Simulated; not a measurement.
# CuS: one candidate structure, part 2 of 3

Aim: relax CuS from this start, CoSn type (P6/mmm, No. 191), and see where it ends.

DFT PBE, scalar-relativistic, plane waves, PAW.

**3. Rough relaxation on the coarse mesh**

input.yaml reads:

```yaml
crystal:
  lattice:
    - [5.1949700164, 0.0, 0.0]
    - [-2.5974850082, 4.4989760061, 0.0]
    - [0.0, 0.0, 4.1913962632]
  atoms:
    - { symbol: Cu, position: [0.5, 0.0, 0.0] }
    - { symbol: Cu, position: [0.5, 0.5, 0.0] }
    - { symbol: Cu, position: [0.0, 0.5, 0.0] }
    - { symbol: S, position: [0.0, 0.0, 0.0] }
    - { symbol: S, position: [0.3333333333, 0.6666666667, 0.5] }
    - { symbol: S, position: [0.6666666667, 0.3333333333, 0.5] }
basis:
  ecutwfc: 420
kpoints:
  mp_grid: { grid: [6, 6, 4] }
hamiltonian:
  xc: pbe
scf:
  occupations: { method: gaussian, width: 0.1 }
  lower_state_search: "off"
output:
  forces: true
  stress: true
  eigenvalues: true
relax:
  adjacent_minimum: "off"
  f_tol: 0.04
  max_steps: 70
  cell: { stress_tol: 0.4 }
```

Command:

```console
$ dft run input.yaml --threads 1 --pin off --max-ram 2560MiB --backend cpu --events-out ev --progress --plain --runs-dir out
```

Log:

```text
Warning: RAYON_NUM_THREADS=1 ignored (pool sized by the plan → 1); use --threads N
Engine: dft, aarch64-unknown-linux-gnu
Pseudopotentials: kind: paw
Pseudopotential: Cu, paw, valence charge 19, recommended cutoff 420 eV (normal), Cu.paw
Pseudopotential: S, paw, valence charge 6, recommended cutoff 420 eV (normal), S.paw
Functional definition: PBE
  parameter kappa = 0.804
  parameter beta = 0.06672455060314922
  exchange = pbe_x(kappa = kappa, mu = beta*pi^2/3)
  correlation = pbe_c(beta = beta)
Crystal: 6 atoms, lattice volume = 97.962 Å³
Basis set: ecut = 420 eV, 1881 PW (Γ), exchange–correlation on 72×72×60 points (8 copies of the dense FFT grid, shifted against one another)
Bands: 45, of which v1, the nominal top of the filled ones, is band 38 counted from 1 (37 counted from 0)
Symmetry: 24 space group operations
Space group: P6/mmm (ITA 191), of the structure as read, at distance tolerance 4.6e-5 Å
k-points: 21 of 144
Non-local potential: Cu, projectors of the file, l = 0: 3, l = 1: 2, l = 2: 3, l = 3: 1
Non-local potential: S, projectors of the file, l = 0: 2, l = 1: 2, l = 2: 2
PAW form: soft (Blöchl's): semilocal exchange-correlation on the pseudo side does not see the compensation charge
PAW one-centre angular grid: Cu, 590 points (default); XC on 64 Gauss nodes
PAW one-centre angular grid: S, 110 points (default); XC on 64 Gauss nodes
Initial density: superposition of atomic densities (neutral atoms: chi_scale 0, normalization atom), corrected by the library's trained network
Initial wavefunctions: pseudopotential atomic-orbital guess
Functional: x = pbe(κ = 0.804, μ = 0.2195149727645171), c = pbe(β = 0.06672455060314922)
SCF iter   1: F=—  HF=-22580.014294 eV  |F-HF|=—  |Δ(HF+E_count)|=         —  Δρ=6.35e-3  dr2=1.02e-1  ethr=1.77e-3  ⟨swp⟩=5.7  Hψ=3561  notcnv=0  defer=6
preconditioner: auto → LDOS  [metal: Δε(μ)=0.056 eV  Ē_g=8.169 eV  σ=0.100 eV  W_gap=0.31  n_scr=26 (ndim 8)  ℏωp=26.8 eV  f_vac=0.047  D(μ)=5.76/eV (n_scr^D=58)  β→1.0]
SCF iter   2: F=—  HF=-22580.000405 eV  |F-HF|=—  |Δ(HF+E_count)|=   1.39e-2  Δρ=2.59e-3  dr2=1.68e-2  ethr=1.37e-4  ⟨swp⟩=1.0  Hψ=1113  notcnv=0  defer=12
SCF iter   3: F=—  HF=-22579.998208 eV  |F-HF|=—  |Δ(HF+E_count)|=   2.20e-3  Δρ=1.53e-3  dr2=2.17e-3  ethr=2.24e-5  ⟨swp⟩=2.5  Hψ=1344  notcnv=0  defer=12
SCF iter   4: F=—  HF=-22579.998195 eV  |F-HF|=—  |Δ(HF+E_count)|=   1.24e-5  Δρ=1.92e-3  dr2=2.00e-3  ethr=2.89e-6  ⟨swp⟩=2.0  Hψ=1634  notcnv=0  defer=12
SCF iter   5: F=—  HF=-22579.997769 eV  |F-HF|=—  |Δ(HF+E_count)|=   4.26e-4  Δρ=5.87e-4  dr2=2.02e-4  ethr=2.66e-6  ⟨swp⟩=2.0  Hψ=1141  notcnv=0  defer=12
SCF iter   6: F=—  HF=-22579.997734 eV  |F-HF|=—  |Δ(HF+E_count)|=   3.47e-5  Δρ=9.91e-5  dr2=6.92e-6  ethr=2.69e-7  ⟨swp⟩=2.0  Hψ=1203  notcnv=0  defer=12
SCF iter   7: F=—  HF=-22579.997798 eV  |F-HF|=—  |Δ(HF+E_count)|=   6.35e-5  Δρ=1.22e-5  dr2=2.36e-7  ethr=9.22e-9  ⟨swp⟩=2.0  Hψ=1292  notcnv=0  defer=12
SCF iter   8: F=-22579.997798 eV  HF=-22579.997798 eV  |F-HF|=1.60e-9  |Δ(HF+E_count)|=   2.82e-8  Δρ=2.90e-6  dr2=6.68e-9  ethr=1.33e-10  ⟨swp⟩=9.0  Hψ=3720  notcnv=0
SCF 1 converged in 8 iterations: F = -22579.997798 eV  dr2 = 6.68e-9
relax step   1: F+E_penalty+E_count = -22579.99779783 eV  Δ(F+E_penalty+E_count) = +0.000e0 eV  max|allowed force component| = 6.476e-17 eV/Å  Δτ_max = 0.0000 Å  P = -4.169 GPa  Ω = 97.962 Å³  (8 SCF iters, dr2 threshold 1.00e-7 eV, accepted)
Crystal: 6 atoms, lattice volume = 94.804 Å³
Basis set: ecut = 420 eV, 1819 PW (Γ), exchange–correlation on 72×72×60 points (8 copies of the dense FFT grid, shifted against one another)
Initial density: handed on by an earlier stage of this run
Initial wavefunctions: those handed on with the density
iter 1 solved again at ethr=1.71e-4 eV; its pass at ethr=3.10e-3 eV (dr2=1.28e-1 eV) is discarded
SCF iter   1: F=—  HF=-22580.172717 eV  |F-HF|=—  |Δ(HF+E_count)|=         —  Δρ=1.18e-2  dr2=1.30e-1  ethr=1.71e-4  ⟨swp⟩=1.2  Hψ=4038  notcnv=0
preconditioner: auto → LDOS  [metal: Δε(μ)=0.035 eV  Ē_g=8.312 eV  σ=0.100 eV  W_gap=0.19  n_scr=26 (ndim 8)  ℏωp=27.2 eV  f_vac=0.043  D(μ)=6.34/eV (n_scr^D=70)  β→1.0]
SCF iter   2: F=—  HF=-22580.158845 eV  |F-HF|=—  |Δ(HF+E_count)|=   1.39e-2  Δρ=2.99e-3  dr2=1.39e-2  ethr=1.71e-4  ⟨swp⟩=2.1  Hψ=1305  notcnv=0
SCF iter   3: F=—  HF=-22580.160711 eV  |F-HF|=—  |Δ(HF+E_count)|=   1.87e-3  Δρ=6.97e-3  dr2=3.21e-2  ethr=1.86e-5  ⟨swp⟩=2.0  Hψ=1793  notcnv=0  recentre
SCF iter   4: F=—  HF=-22580.155254 eV  |F-HF|=—  |Δ(HF+E_count)|=   5.46e-3  Δρ=5.49e-4  dr2=9.11e-5  ethr=1.86e-5  ⟨swp⟩=2.0  Hψ=1425  notcnv=0
SCF iter   5: F=—  HF=-22580.155392 eV  |F-HF|=—  |Δ(HF+E_count)|=   1.38e-4  Δρ=8.57e-5  dr2=4.53e-6  ethr=1.22e-7  ⟨swp⟩=2.0  Hψ=1584  notcnv=0
SCF iter   6: F=—  HF=-22580.155396 eV  |F-HF|=—  |Δ(HF+E_count)|=   4.65e-6  Δρ=7.12e-5  dr2=3.84e-6  ethr=8.00e-10  ⟨swp⟩=8.2  Hψ=4369  notcnv=0
SCF iter   7: F=-22580.155395 eV  HF=-22580.155396 eV  |F-HF|=5.58e-7  |Δ(HF+E_count)|=   3.41e-7  Δρ=2.38e-5  dr2=5.39e-7  ethr=8.00e-10  ⟨swp⟩=3.7  Hψ=3649  notcnv=0
SCF 2 converged in 7 iterations: F = -22580.155395 eV  dr2 = 5.39e-7
relax step   2: F+E_penalty+E_count = -22580.15539547 eV  Δ(F+E_penalty+E_count) = -1.576e-1 eV  max|allowed force component| = 5.011e-17 eV/Å  Δτ_max = 0.0000 Å  P = -1.672 GPa  Ω = 94.804 Å³  energy of the carried Pulay correction = +1.117e-3 eV  (7 SCF iters, dr2 threshold 6.00e-7 eV, accepted)
Crystal: 6 atoms, lattice volume = 91.761 Å³
Basis set: ecut = 420 eV, 1807 PW (Γ), exchange–correlation on 72×72×60 points (8 copies of the dense FFT grid, shifted against one another)
iter 1 solved again at ethr=4.69e-4 eV; its pass at ethr=3.10e-3 eV (dr2=3.52e-1 eV) is discarded
SCF iter   1: F=—  HF=-22580.382736 eV  |F-HF|=—  |Δ(HF+E_count)|=         —  Δρ=1.57e-2  dr2=3.51e-1  ethr=4.69e-4  ⟨swp⟩=1.5  Hψ=5014  notcnv=0
preconditioner: auto → LDOS  [metal: Δε(μ)=0.020 eV  Ē_g=8.589 eV  σ=0.100 eV  W_gap=0.11  n_scr=26 (ndim 8)  ℏωp=27.7 eV  f_vac=0.032  D(μ)=8.20/eV (n_scr^D=106)  β→1.0]
SCF iter   2: F=—  HF=-22580.349439 eV  |F-HF|=—  |Δ(HF+E_count)|=   3.33e-2  Δρ=6.28e-3  dr2=7.70e-2  ethr=4.68e-4  ⟨swp⟩=1.2  Hψ=949  notcnv=0
SCF iter   3: F=—  HF=-22580.347873 eV  |F-HF|=—  |Δ(HF+E_count)|=   1.57e-3  Δρ=9.24e-3  dr2=5.43e-2  ethr=1.03e-4  ⟨swp⟩=2.0  Hψ=1550  notcnv=0
SCF iter   4: F=—  HF=-22580.337471 eV  |F-HF|=—  |Δ(HF+E_count)|=   1.04e-2  Δρ=1.06e-3  dr2=7.62e-4  ethr=7.24e-5  ⟨swp⟩=2.0  Hψ=1396  notcnv=0
SCF iter   5: F=—  HF=-22580.337603 eV  |F-HF|=—  |Δ(HF+E_count)|=   1.33e-4  Δρ=6.28e-4  dr2=2.82e-4  ethr=1.02e-6  ⟨swp⟩=2.0  Hψ=1793  notcnv=0
SCF iter   6: F=—  HF=-22580.337555 eV  |F-HF|=—  |Δ(HF+E_count)|=   4.80e-5  Δρ=4.23e-4  dr2=1.47e-4  ethr=3.76e-7  ⟨swp⟩=1.0  Hψ=906  notcnv=0
SCF iter   7: F=—  HF=-22580.337544 eV  |F-HF|=—  |Δ(HF+E_count)|=   1.17e-5  Δρ=2.18e-4  dr2=4.11e-5  ethr=1.96e-7  ⟨swp⟩=1.0  Hψ=906  notcnv=0
SCF iter   8: F=-22580.337539 eV  HF=-22580.337539 eV  |F-HF|=7.69e-9  |Δ(HF+E_count)|=   4.83e-6  Δρ=1.46e-5  dr2=1.20e-7  ethr=8.00e-10  ⟨swp⟩=8.5  Hψ=5282  notcnv=0
SCF 3 converged in 8 iterations: F = -22580.337539 eV  dr2 = 1.20e-7
relax step   3: F+E_penalty+E_count = -22580.33753868 eV  Δ(F+E_penalty+E_count) = -1.821e-1 eV  max|allowed force component| = 5.937e-17 eV/Å  Δτ_max = 0.0000 Å  P = +1.567 GPa  Ω = 91.761 Å³  energy of the carried Pulay correction = +2.207e-3 eV  (8 SCF iters, dr2 threshold 6.00e-7 eV, accepted)
[... from here on, the SCF cycles and remarks between the steps are left out ...]
relax step   4: F+E_penalty+E_count = -22580.52079360 eV  Δ(F+E_penalty+E_count) = -1.833e-1 eV  max|allowed force component| = 3.624e-17 eV/Å  Δτ_max = 0.0000 Å  P = +3.414 GPa  Ω = 90.884 Å³  energy of the carried Pulay correction = +2.483e-3 eV  (10 SCF iters, dr2 threshold 6.00e-7 eV, accepted)
relax step   5: F+E_penalty+E_count = -22580.74539896 eV  Δ(F+E_penalty+E_count) = -2.246e-1 eV  max|allowed force component| = 2.342e-17 eV/Å  Δτ_max = 0.0000 Å  P = +3.351 GPa  Ω = 92.166 Å³  energy of the carried Pulay correction = +1.925e-3 eV  (9 SCF iters, dr2 threshold 6.00e-7 eV, accepted)
relax step   6: F+E_penalty+E_count = -22580.85912745 eV  Δ(F+E_penalty+E_count) = -1.137e-1 eV  max|allowed force component| = 1.542e-17 eV/Å  Δτ_max = 0.0000 Å  P = +1.871 GPa  Ω = 94.692 Å³  energy of the carried Pulay correction = +9.000e-4 eV  (9 SCF iters, dr2 threshold 6.00e-7 eV, accepted)
relax step   7: F+E_penalty+E_count = -22580.86736601 eV  Δ(F+E_penalty+E_count) = -8.239e-3 eV  max|allowed force component| = 1.581e-17 eV/Å  Δτ_max = 0.0000 Å  P = -0.942 GPa  Ω = 97.205 Å³  energy of the carried Pulay correction = -1.067e-5 eV  (8 SCF iters, dr2 threshold 6.00e-7 eV, accepted)
relax step   8: F+E_penalty+E_count = -22580.87046417 eV  Δ(F+E_penalty+E_count) = -3.098e-3 eV  max|allowed force component| = 7.132e-18 eV/Å  Δτ_max = 0.0000 Å  P = -0.019 GPa  Ω = 96.278 Å³  energy of the carried Pulay correction = +3.272e-4 eV  (7 SCF iters, dr2 threshold 6.00e-7 eV, accepted)
relax step   9: F+E_penalty+E_count = -22580.89423659 eV  Δ(F+E_penalty+E_count) = -2.377e-2 eV  max|allowed force component| = 1.812e-17 eV/Å  Δτ_max = 0.0000 Å  P = +0.570 GPa  Ω = 96.278 Å³  stress off target by 8.87e-1 GPa  SCF on the basis re-selected at this cell (its energy is not comparable with the rows above)  (10 SCF iters)
relax step  10: F+E_penalty+E_count = -22580.89964100 eV  Δ(F+E_penalty+E_count) = -5.404e-3 eV  max|allowed force component| = 5.391e-18 eV/Å  Δτ_max = 0.0000 Å  P = +0.179 GPa  Ω = 96.960 Å³  energy of the carried Pulay correction = -2.030e-4 eV  (7 SCF iters, dr2 threshold 6.00e-7 eV, accepted)
iter 1 solved again at ethr=1.39e-7 eV; its pass at ethr=3.10e-3 eV (dr2=1.04e-4 eV) is discarded
SCF iter   1: F=—  HF=-22580.899561 eV  |F-HF|=—  |Δ(HF+E_count)|=         —  Δρ=1.42e-4  dr2=7.23e-7  ethr=1.39e-7  ⟨swp⟩=3.0  Hψ=5963  notcnv=0
preconditioner: auto → LDOS  [metal: Δε(μ)=0.034 eV  Ē_g=8.548 eV  σ=0.100 eV  W_gap=0.19  n_scr=32 (ndim 8)  ℏωp=26.9 eV  f_vac=0.016  D(μ)=7.42/eV (n_scr^D=74)  β→1.0]
SCF iter   2: F=—  HF=-22580.899855 eV  |F-HF|=—  |Δ(HF+E_count)|=   2.94e-4  Δρ=2.34e-5  dr2=5.07e-7  ethr=9.64e-10  ⟨swp⟩=2.0  Hψ=1463  notcnv=0
SCF iter   3: F=—  HF=-22580.899855 eV  |F-HF|=—  |Δ(HF+E_count)|=   6.08e-8  Δρ=6.77e-6  dr2=1.01e-7  ethr=6.76e-10  ⟨swp⟩=2.0  Hψ=1176  notcnv=0
SCF iter   4: F=—  HF=-22580.899855 eV  |F-HF|=—  |Δ(HF+E_count)|=   3.44e-8  Δρ=2.02e-5  dr2=2.65e-7  ethr=1.34e-10  ⟨swp⟩=2.0  Hψ=1680  notcnv=0  recentre
SCF iter   5: F=-22580.899855 eV  HF=-22580.899855 eV  |F-HF|=8.67e-9  |Δ(HF+E_count)|=   6.35e-8  Δρ=1.89e-6  dr2=2.97e-9  ethr=5.12e-12  ⟨swp⟩=3.7  Hψ=4032  notcnv=0
SCF 11 converged in 5 iterations: F = -22580.899855 eV  dr2 = 2.97e-9
relax step  11: F+E_penalty+E_count = -22580.89985473 eV  Δ(F+E_penalty+E_count) = -2.137e-4 eV  max|allowed force component| = 5.391e-18 eV/Å  Δτ_max = 0.0000 Å  P = +0.177 GPa  Ω = 96.960 Å³  stress off target by 3.10e-1 GPa  SCF on the basis re-selected at this cell (its energy is not comparable with the rows above)  (5 SCF iters)
basis re-selected at this cell: Δ(F+E_penalty+E_count) = -2.137e-4 eV, ΔP = -0.002 GPa vs the last step (what re-selecting the basis moved, of the pressure what is left beyond the Pulay correction that the steps carried, after the strain that the cell walked since its last selection, with what the two solves' SCF thresholds leave and, on support functions, any second-order correction that the steps lacked; it is no measure of the basis error at this ecutwfc). This SCF's stress stands 3.10e-1 GPa from its target on what of the cell is left free (relax.cell.stress_tol is 4.00e-1 GPa) and its largest allowed force component is 5.39e-18 eV/Å (relax.f_tol is 4.00e-2 eV/Å): within both
SCF converged after 5 iterations
Free energy (F): -22580.899855 eV
Harris-Foulkes:  -22580.899855 eV  (|F-HF|=8.67e-9)
Internal energy: -22580.862742 eV  (E = F + TS)
E sigma→0 (E₀):  -22580.881298 eV
Entropy (-TS):   -0.037113 eV (-6.185 meV/atom)
Fermi energy:    9.546187 eV
--- Per-component energies (eV) ---
  E_band       = -1421.542332
  E_kinetic    = 1214.392982
  E_local      = -17036.268004  (includes V_loc(G=0)·N_el)
  E_nonlocal   = 1272.008392
  E_hartree    = 7561.798277
  E_xc         = -555.186993
  E_vxc        = -602.741420  (∫ρ·V_xc dr)
  E_paw        = -6801.696995  (= ΣΔE_a)
  E_vpaw       = -1392.524774  (= ΣTr[D̂ρ^β])
  E_aug_tail   = 0.000888  (compensation charges beyond the density's cutoff)
  E_ewald      = -8235.911290
  E_smearing   = -0.037113  (= −TS)
  E_closure    = 0.000000  (closes the sum)
  Σ components = -22580.899855   (vs F -22580.899855, Δ=0.00e0)
--- Forces (eV/Å), atoms counted from 1 ---
  atom   1  Cu    -0.00000000     0.00000000    -0.00000000
  atom   2  Cu     0.00000000     0.00000000     0.00000000
  atom   3  Cu     0.00000000     0.00000000    -0.00000000
  atom   4  S     -0.00000000    -0.00000000     0.00000000
  atom   5  S     -0.00000000     0.00000000    -0.00000000
  atom   6  S      0.00000000    -0.00000000     0.00000000
  max |Σ_I F_I| component: 4.63e-18 eV/Å
--- Stress (GPa, compression-positive) ---
        0.310245       0.000000       0.000000
       -0.000000       0.310245      -0.000000
        0.000000      -0.000000      -0.089700
  P = ⅓ Tr σ = 0.1769 GPa (1.769 kbar)
--- Band table (eV; the first three rows and the last of 21) ---
  k-point 0: bands = ["-102.8787", "-102.8779", "-102.8779", "-60.3850", "-60.3723", "-60.3723", "-60.3314", "-60.3300", "-60.3300", "-60.0877", "-60.0877", "-60.0830", "-5.2131", "-3.7571", "-1.8899", "3.2171", "3.2171", "4.5130", "5.4688", "5.4688", "5.8170", "6.4348", "6.4348", "6.6696", "6.6696", "7.1889", "7.2146", "7.2146", "7.2183", "7.2183", "7.2347", "7.3805", "7.6301", "8.1754", "8.1754", "8.7561", "8.7561", "10.7305", "11.4757", "12.3688", "14.7673", "16.6533", "17.0591", "17.0591", "17.1080"]
  k-point 1: bands = ["-102.8787", "-102.8778", "-102.8778", "-60.3848", "-60.3722", "-60.3722", "-60.3327", "-60.3313", "-60.3313", "-60.0876", "-60.0876", "-60.0829", "-4.6185", "-3.4946", "-1.6195", "3.5603", "3.9700", "3.9700", "4.1625", "5.1272", "5.1272", "6.5170", "6.5170", "6.8947", "6.8947", "7.0066", "7.2369", "7.2369", "7.2940", "7.2967", "7.2967", "7.4325", "7.6347", "7.9551", "7.9551", "8.6940", "9.0664", "9.5723", "9.5723", "13.4021", "13.4021", "14.7253", "17.1130", "17.1130", "17.4796"]
  k-point 2: bands = ["-102.8786", "-102.8777", "-102.8777", "-60.3847", "-60.3721", "-60.3721", "-60.3340", "-60.3326", "-60.3326", "-60.0875", "-60.0875", "-60.0828", "-3.7435", "-3.1933", "-1.4299", "1.6915", "3.6894", "4.8604", "4.8604", "5.3280", "5.3280", "6.3809", "6.3809", "6.8702", "6.8702", "7.1392", "7.1840", "7.2104", "7.2431", "7.2431", "7.3763", "7.3763", "7.5701", "7.6394", "7.7644", "7.7644", "7.9690", "10.3855", "10.3855", "11.4580", "11.4580", "15.3138", "15.3138", "16.6314", "16.9477"]
  k-point 20: bands = ["-102.8782", "-102.8782", "-102.8778", "-60.3784", "-60.3784", "-60.3721", "-60.3333", "-60.3333", "-60.3326", "-60.0875", "-60.0852", "-60.0852", "-3.4734", "-3.4734", "-1.3001", "2.3332", "2.3332", "4.4218", "5.0016", "5.0016", "5.2525", "6.3722", "6.3722", "6.6396", "7.0842", "7.0842", "7.1169", "7.1169", "7.2330", "7.2581", "7.3187", "7.3187", "7.3306", "7.7352", "9.1670", "9.1670", "9.2651", "9.2651", "10.3975", "10.5291", "14.0801", "14.0801", "16.8551", "16.8551", "17.0288"]
--- Relaxed structure (9 steps of the walk, 9 accepted, 2 SCFs on fresh bases) ---
  F+E_penalty+E_count = -22580.89985473 eV   max|allowed force component| = 5.391e-18 eV/Å   (the final SCF, on the basis selected at the relaxed cell)
  cell:  # Å, volume = 96.9599 Å³
    - [5.862527755090337, -8.970957791599667e-33, 9.064623944881764e-18]
    - [-2.9312638775451685, 5.077097966299587, -4.532311972440882e-18]
    - [7.313503410020241e-18, -1.1674083636341682e-34, 3.257553447429161]
  atoms:
    - { symbol: Cu, position: [0.49999999999999994, -5.979025059437719e-35, 0.0] }
    - { symbol: Cu, position: [0.49999999999999994, 0.49999999999999994, 0.0] }
    - { symbol: Cu, position: [8.67838287897006e-37, 0.49999999999999994, 0.0] }
    - { symbol: S, position: [3.1336088933412124e-34, -9.033567383152956e-35, -7.354130259374701e-38] }
    - { symbol: S, position: [0.3333333333333332, 0.6666666666666666, 0.5] }
    - { symbol: S, position: [0.6666666666666666, 0.33333333333333326, 0.5] }
```

It took 82 s on 1 thread of Arm Neoverse V1, shared host; peak memory 0.39 GiB.

The steps of the relaxation:

| step | energy from step 1 (eV/cell) | largest force component (eV/Å) | pressure (GPa) | volume (Å³) |
| --- | --- | --- | --- | --- |
| 1 | 0.0000 | 0.0000 | -4.17 | 97.96 |
| 2 | -0.1576 | 0.0000 | -1.67 | 94.80 |
| 3 | -0.3397 | 0.0000 | 1.57 | 91.76 |
| 4 | -0.5230 | 0.0000 | 3.41 | 90.88 |
| 5 | -0.7476 | 0.0000 | 3.35 | 92.17 |
| 6 | -0.8613 | 0.0000 | 1.87 | 94.69 |
| 7 | -0.8696 | 0.0000 | -0.94 | 97.20 |
| 8 | -0.8727 | 0.0000 | -0.02 | 96.28 |
| 9 | -0.8964 | 0.0000 | 0.57 | 96.28 |
| 10 | -0.9018 | 0.0000 | 0.18 | 96.96 |
| 11 | -0.9021 | 0.0000 | 0.18 | 96.96 |

Step 1 is the start. Steps 9, 11 each repeat the geometry before them on a plane-wave basis chosen anew, so the energy can jump there without any move.

|  | before | after | change |
| --- | --- | --- | --- |
| a (Å) | 5.195 | 5.863 | +12.9 % |
| b (Å) | 5.195 | 5.863 | +12.9 % |
| c (Å) | 4.191 | 3.258 | -22.3 % |
| volume (Å³/atom) | 16.33 | 16.16 | -1.0 % |
| shortest distance (Å) | 2.577 | 2.349 | -8.9 % |
| space group (0.01 Å) | P6/mmm | P6/mmm | same |

The run keeps the 24 symmetry operations of the start, so it could not have lowered the symmetry.

(Continued in part 3 of 3.)
